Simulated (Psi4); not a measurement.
# Si2NH6Cl (SMILES N[SiH]([SiH3])Cl) at B3LYP/6-31G(d) (spherical functions)

Aim: the energy change on altering one bond length of Si2NH6Cl at B3LYP/6-31G* (spherical functions), from 2 runs. 

The calculation is run with Psi4 1.11.

3 further runs of the same task are left out: 1 that didn't finish, 2 set aside as unsound or not needed.

**1. Starting point**

Si2NH6Cl has 10 atoms, charge 0, and is taken as a singlet. SMILES: `N[SiH]([SiH3])Cl`. The coordinates come from a PBE0-D4/def2-TZVP relaxation. This is one conformer, not always the lowest.

Bond lengths: N1–Si2 1.706 Å, Si2–Si3 2.336 Å, Si2–Cl4 2.083 Å, N1–H5 1.008 Å, N1–H6 1.008 Å, Si2–H7 1.482 Å, Si3–H8 1.486 Å, Si3–H9 1.489 Å, Si3–H10 1.488 Å. Some angles: N1–Si2–Si3 109.4°, N1–Si2–Cl4 114.5°, Si3–Si2–Cl4 106.1°, N1–Si2–H7 107.1°, Si3–Si2–H7 114.7°, Cl4–Si2–H7 105.1°, Si2–N1–H5 120.5°, Si2–N1–H6 120.3°, Si2–Si3–H8 110.2°, Si2–Si3–H9 108.8°.

**2. Energy and forces at B3LYP/6-31G(d) (spherical functions)**

input.in reads:

```
memory 1.6 GB

molecule mol {
  0 1
  N     -0.500400     1.640400    -0.476600
  Si    -0.088700     0.024400    -0.834700
  Si     0.678000    -1.030800     1.103600
  Cl    -1.669600    -1.135800    -1.538400
  H     -1.066800     1.857300     0.327900
  H     -0.657600     2.302300    -1.220500
  H      0.889100     0.060000    -1.948200
  H      0.872200    -2.482600     0.855100
  H     -0.336100    -0.853800     2.179500
  H      1.962900    -0.432600     1.555400
  symmetry c1
  no_reorient
  no_com
}

set basis 6-31G*
set reference rks
set puream true
set e_convergence 1e-09
set d_convergence 1e-08
set scf_type pk
set dft_radial_points 99
set dft_spherical_points 590

result, w = gradient('b3lyp', return_wfn=True)
oeprop(w, 'MAYER_INDICES', 'DIPOLE', 'LOWDIN_CHARGES', title='B3LYP')
```

On the command line:

```bash
$ psi4 -n 1 input.in input.out
```

input.out:

```text
[...]
  Running in c1 symmetry.
[...]
  Nuclear repulsion =  274.285791659090762
[...]
  Multiplicity = 1
[...]
  Nalpha       = 29
  Nbeta        = 29
[...]
    Number of basis functions: 80
[...]
   @RKS iter   1: -1097.34783455240813   -1.86342e-01   9.30037e-03 DIIS/ADIIS
[...]
   @RKS iter  12: -1097.60883934555932   -2.27374e-13   1.87851e-09 DIIS
[...]
  @RKS Final Energy: -1097.60883934555932
   => Energetics <=
    Nuclear Repulsion Energy =            274.2857916590907621
    One-Electron Energy =               -2062.9519755725091272
    Two-Electron Energy =                 755.0405354008299810
    DFT Exchange-Correlation Energy =     -63.9831908329709123
    Empirical Dispersion Energy =           0.0000000000000000
    VV10 Nonlocal Energy =                  0.0000000000000000
    Total Energy =                      -1097.6088393455590904
[...]
  -Total Gradient:
     Atom            X                  Y                   Z
    ------   -----------------  -----------------  -----------------
       1       -0.001970073716    -0.005226455419    -0.001596349527
       2       -0.008225830761     0.004073199083    -0.000607822349
       3       -0.000538394580    -0.000009676761    -0.000578384513
       4        0.008075444851     0.005785978033     0.004401685372
       5        0.002897057565    -0.001388512278    -0.004059134840
       6        0.000953375297    -0.003571213359     0.003753465639
       7       -0.000334621660    -0.000422199002     0.000270925034
       8       -0.000292051617     0.000474627044    -0.000407147875
       9       -0.000070122860     0.000225194824    -0.000664648020
      10       -0.000490668560     0.000062005178    -0.000517421281
[...]
 Multipole Moments:
 ------------------------------------------------------------------------------------
     Multipole            Electronic (a.u.)      Nuclear  (a.u.)        Total (a.u.)
 ------------------------------------------------------------------------------------
 L = 1.  Multiply by 2.5417464519 to convert [e a0] to [Debye]
 Dipole X            :         41.6776821          -41.5212514            0.1564307
 Dipole Y            :         41.4189085          -40.5625933            0.8563151
 Dipole Z            :         45.5823861          -45.3065618            0.2758243
 Magnitude           :                                                    0.9131403
[...]
```

Wall time 27 s (1 thread of Intel Xeon Platinum 8375C at 2.90GHz (Ice Lake), shared host); peak memory 0.81 GiB.

**3. The distorted shape, same level**

clh6nsi2.dat reads:

```
memory 1.6 GB

molecule molecule1 {
  0 1
  N     -0.597501     2.366308    -0.352349
  Si    -0.185801     0.750308    -0.710449
  Si     0.580899    -0.304892     1.227851
  Cl    -1.766701    -0.409892    -1.414149
  H     -1.163901     2.583208     0.452151
  H     -0.754701     3.028208    -1.096249
  H      0.791999     0.785908    -1.823949
  H      0.872200    -2.482600     0.855100
  H     -0.433201    -0.127892     2.303751
  H      1.865799     0.293308     1.679651
  units angstrom
  symmetry c1
  no_reorient
  no_com
}

set globals {
  basis 6-31G*
  reference rks
  puream true
  e_convergence 1e-09
  d_convergence 1e-08
  scf_type pk
  dft_radial_points 99
  dft_spherical_points 590
}

e_tot, wfn = gradient('b3lyp', return_wfn=True)
oeprop(wfn, 'QUADRUPOLE', 'WIBERG_LOWDIN_INDICES', 'MULLIKEN_CHARGES')
```

On the command line:

```bash
$ psi4 -i clh6nsi2.dat -o clh6nsi2.out -n 1
```

clh6nsi2.out:

```text
[...]
  Running in c1 symmetry.
[...]
  Nuclear repulsion =  271.850120468950706
[...]
  Multiplicity = 1
[...]
  Nalpha       = 29
  Nbeta        = 29
[...]
    Number of basis functions: 80
[...]
   @RKS iter   1: -1097.25656070118657   -2.26872e-01   9.45488e-03 DIIS/ADIIS
[...]
   @RKS iter  12: -1097.53714615466765   -5.45697e-12   4.81800e-09 DIIS
[...]
  @RKS Final Energy: -1097.53714615466765
   => Energetics <=
    Nuclear Repulsion Energy =            271.8501204689507063
    One-Electron Energy =               -2057.5634832502096287
    Two-Electron Energy =                 752.0620064723441374
    DFT Exchange-Correlation Energy =     -63.8857898457530027
    Empirical Dispersion Energy =           0.0000000000000000
    VV10 Nonlocal Energy =                  0.0000000000000000
    Total Energy =                      -1097.5371461546676528
[...]
  -Total Gradient:
     Atom            X                  Y                   Z
    ------   -----------------  -----------------  -----------------
       1       -0.002150342528    -0.003868932595    -0.003874520149
       2       -0.006188185248     0.007588335835     0.004622069458
       3       -0.007395773830     0.050543815388     0.008914295805
       4        0.006987870396     0.004281361686     0.003403973147
       5        0.003213534241    -0.001666010138    -0.003955652875
       6        0.000379009705    -0.003570719978     0.004069719320
       7       -0.000546367616    -0.000336187460    -0.000781868160
       8        0.007605829010    -0.059773623634    -0.010750414938
       9       -0.000679043158     0.003522990773    -0.000886283094
      10       -0.001220700308     0.003276662703    -0.000762269184
[...]
 Multipole Moments:
 ------------------------------------------------------------------------------------
     Multipole            Electronic (a.u.)      Nuclear  (a.u.)        Total (a.u.)
 ------------------------------------------------------------------------------------
 L = 1.  Multiply by 2.5417464519 to convert [e a0] to [Debye]
 Dipole X            :         52.0380419          -51.9804263            0.0576156
 Dipole Y            :        -36.3370227           37.6281435            1.2911207
 Dipole Z            :         32.2026290          -31.9229412            0.2796877
 Magnitude           :                                                    1.3223228
 L = 2.  Multiply by 1.3450342976 to convert [e a0^2] to [Debye ang]
 Quadrupole XX       :       -279.5339636          241.9347354          -37.5992282
 Quadrupole XY       :         26.5990833          -29.4610284           -2.8619451
[...]
```

Wall time 27 s (1 thread of Intel Xeon Platinum 8375C at 2.90GHz (Ice Lake), shared host); peak memory 0.81 GiB.

**4. What came out**

At B3LYP/6-31G* (spherical functions):

```
                                                          quantity           value
                                         first shape: total energy  -1097.60884 Eh
                                        first shape: dipole moment          2.32 D
                                          first shape: HOMO energy        -7.49 eV
                                          first shape: LUMO energy         0.03 eV
                                        first shape: HOMO–LUMO gap         7.52 eV
                             first shape: largest force on an atom      0.559 eV/Å
                                     distorted shape: total energy  -1097.53715 Eh
                                    distorted shape: dipole moment          3.36 D
                                      distorted shape: HOMO energy        -7.49 eV
                                      distorted shape: LUMO energy        -1.74 eV
                                    distorted shape: HOMO–LUMO gap         5.75 eV
                         distorted shape: largest force on an atom      3.147 eV/Å
energy change with the Si3–H8 bond stretched from 1.486 to 2.228 Å        1.951 eV
```

In words: With the Si3–H8 bond stretched from 1.486 to 2.228 Å the energy rises by 1.95 eV (188 kJ/mol). The first shape isn't relaxed at this level, so the change isn't measured from a minimum. The largest force (first shape) is 0.56 eV/Å: the shape isn't a stationary point for this species at this level.
